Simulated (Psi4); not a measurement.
# CHClGaNO (SMILES O=C=[N][GaH][Cl]): HF/def2-QZVPP (density fitting, sweep point 12)

What is the vertical ionisation energy of CHClGaNO at HF/def2-QZVPP (density fitting, sweep point 12)? 

The results are computed with Psi4 1.11.

**1. Starting point**

CHClGaNO has 6 atoms, charge 0, and is taken as a singlet. As SMILES, `O=C=[N][GaH][Cl]`. The coordinates come from a PBE0-D4/def2-TZVP relaxation. This is one conformer, not always the lowest.

Bond lengths: O1–C2 1.163 Å, C2–N3 1.203 Å, N3–Ga4 1.824 Å, Ga4–Cl5 2.132 Å, Ga4–H6 1.540 Å. Angles: O1–C2–N3 176.4°, C2–N3–Ga4 142.4°, N3–Ga4–Cl5 115.2°, N3–Ga4–H6 121.8°, Cl5–Ga4–H6 123.0°.

**2. A single-point energy at HF/def2-QZVPP (density fitting, sweep point 12)**

input.dat

```
memory 1600 mb

molecule system {
  O     -0.700200    -2.626600    -0.696700
  C     -0.691800    -1.486000    -0.467600
  N     -0.756800    -0.304700    -0.247900
  Ga     0.248500     1.124400     0.275700
  Cl     2.297400     0.694600     0.677800
  H     -0.354900     2.534400     0.412700
  symmetry c1
}

set {
  basis     def2-QZVPP
  reference rhf
  puream    true
  scf_type  df
}

e, wfn = energy('scf', return_wfn=True)
```

Command:

```
psi4 input.dat output.dat -n 1
```

output.dat, cut to the lines that bear on the results:

```text
[...]
  Running in c1 symmetry.
[...]
  Nuclear repulsion =  378.168382856798132
[...]
  Multiplicity = 1
[...]
  Nalpha       = 35
  Nbeta        = 35
[...]
    Number of basis functions: 360
[...]
   @DF-RHF iter   1: -2548.95528076713799   -2.98392e+00   9.54423e-03 DIIS/ADIIS
[...]
   @DF-RHF iter   9: -2550.76023483308745   -2.20336e-07   5.71057e-07 DIIS
[...]
    Orbital Energies [Eh]
    ---------------------
    Doubly Occupied:
       1A   -378.873162     2A   -104.831759     3A    -48.222263
       4A    -42.552100     5A    -42.548845     6A    -42.548011
       7A    -20.608300     8A    -15.579129     9A    -11.400810
      10A    -10.557967    11A     -8.024705    12A     -8.023767
      13A     -8.023642    14A     -6.453312    15A     -4.549872
      16A     -4.544811    17A     -4.543304    18A     -1.466948
      19A     -1.280076    20A     -1.265658    21A     -1.261736
      22A     -1.258204    23A     -1.257100    24A     -1.225381
      25A     -1.079702    26A     -0.761521    27A     -0.712105
      28A     -0.648704    29A     -0.647884    30A     -0.572163
      31A     -0.511680    32A     -0.480317    33A     -0.467091
      34A     -0.450734    35A     -0.448089
[...]
  @DF-RHF Final Energy: -2550.76023483308745
   => Energetics <=
    Nuclear Repulsion Energy =            378.1683828567981323
    One-Electron Energy =               -4302.4950878198806095
    Two-Electron Energy =                1373.5664701299951957
    Total Energy =                      -2550.7602348330874520
[...]
 Multipole Moments:
 ------------------------------------------------------------------------------------
     Multipole            Electronic (a.u.)      Nuclear  (a.u.)        Total (a.u.)
 ------------------------------------------------------------------------------------
 L = 1.  Multiply by 2.5417464519 to convert [e a0] to [Debye]
 Dipole X            :          0.8099391           -1.0890855           -0.2791464
 Dipole Y            :          4.9246003           -3.8438148            1.0807856
 Dipole Z            :          1.1728601           -1.0242108            0.1486493
 Magnitude           :                                                    1.1261069
[...]
```

It took 11 s on 1 thread of Intel Xeon at 2.60GHz (Ice Lake), shared host; peak memory 1 GiB.

**3. The doublet cation, same level**

chclgano.dat

```
memory 1600 mb

molecule molecule1 {
  1 2
  O     -0.700200    -2.626600    -0.696700
  C     -0.691800    -1.486000    -0.467600
  N     -0.756800    -0.304700    -0.247900
  Ga     0.248500     1.124400     0.275700
  Cl     2.297400     0.694600     0.677800
  H     -0.354900     2.534400     0.412700
  units angstrom
  symmetry c1
}

set {
  basis     def2-QZVPP
  reference uhf
  puream    true
  scf_type  df
  maxiter   100
}

energy("scf")
```

Command:

```
psi4 -i chclgano.dat -o chclgano.out -n 1
```

chclgano.out, cut to the lines that bear on the results:

```text
[...]
  Running in c1 symmetry.
[...]
  Nuclear repulsion =  378.168382856798132
[...]
  Multiplicity = 2
[...]
  Nalpha       = 35
  Nbeta        = 34
[...]
    Number of basis functions: 360
[...]
   @DF-UHF iter   1: -2548.47634752014437   -2.50498e+00   9.58982e-03 ADIIS/DIIS
[...]
   @DF-UHF iter  12: -2550.36164410762467   -7.46147e-07   7.24280e-07 DIIS
[...]
   @S^2 Observed:                7.619026150E-01
[...]
    Orbital Energies [Eh]
    ---------------------
    Alpha Occupied:
       1A   -379.089109     2A   -105.217974     3A    -48.438909
       4A    -42.768195     5A    -42.766013     6A    -42.764169
       7A    -20.764129     8A    -15.752532     9A    -11.561305
      10A    -10.940847    11A     -8.426330    12A     -8.402561
      13A     -8.401598    14A     -6.669441    15A     -4.764609
      16A     -4.762579    17A     -4.758096    18A     -1.617434
      19A     -1.508906    20A     -1.484972    21A     -1.478279
      22A     -1.472476    23A     -1.472147    24A     -1.446037
      25A     -1.402784    26A     -0.943176    27A     -0.897706
      28A     -0.882589    29A     -0.847896    30A     -0.820240
      31A     -0.800926    32A     -0.800515    33A     -0.709067
      34A     -0.622312    35A     -0.615332
[...]
  @DF-UHF Final Energy: -2550.36164410762467
   => Energetics <=
    Nuclear Repulsion Energy =            378.1683828567981323
    One-Electron Energy =               -4286.0929180222192372
    Two-Electron Energy =                1357.5628910577968327
    Total Energy =                      -2550.3616441076246701
  UHF NO Occupations:
  HONO-2 :   33  A 1.9994666
  HONO-1 :   34  A 1.9953951
  HONO-0 :   35  A 1.0000000
  LUNO+0 :   36  A 0.0046049
  LUNO+1 :   37  A 0.0005334
[...]
 Multipole Moments:
 ------------------------------------------------------------------------------------
     Multipole            Electronic (a.u.)      Nuclear  (a.u.)        Total (a.u.)
 ------------------------------------------------------------------------------------
 L = 1.  Multiply by 2.5417464519 to convert [e a0] to [Debye]
 Dipole X            :          2.9666622           -1.0890855            1.8775767
 Dipole Y            :          5.4915935           -3.8438148            1.6477788
 Dipole Z            :          1.7989985           -1.0242108            0.7747877
 Magnitude           :                                                    2.6154857
[...]
```

Run time: 17 s. Hardware: 1 thread of Intel Xeon at 2.60GHz (Ice Lake), shared host; peak memory 1 GiB.

**4. Outcome**

Level: HF/def2-QZVPP (density fitting, sweep point 12).

```
                                          quantity           value
                    singlet CHClGaNO: total energy  -2550.76023 Eh
                   singlet CHClGaNO: dipole moment          2.86 D
                     singlet CHClGaNO: HOMO energy       -12.19 eV
                     singlet CHClGaNO: LUMO energy         0.83 eV
                   singlet CHClGaNO: HOMO–LUMO gap        13.02 eV
                      doublet cation: total energy  -2550.36164 Eh
doublet cation: HOMO energy (highest over α and β)       -16.70 eV
 doublet cation: LUMO energy (lowest over α and β)        -9.22 eV
                              doublet cation: ⟨S²⟩           0.762
vertical ionisation energy (to the doublet cation)       10.846 eV
```

Removing an electron at fixed nuclei costs 10.85 eV (1046 kJ/mol). −ε(HOMO) before ionisation, 12.19 eV, is 1.35 eV above this ionisation energy.
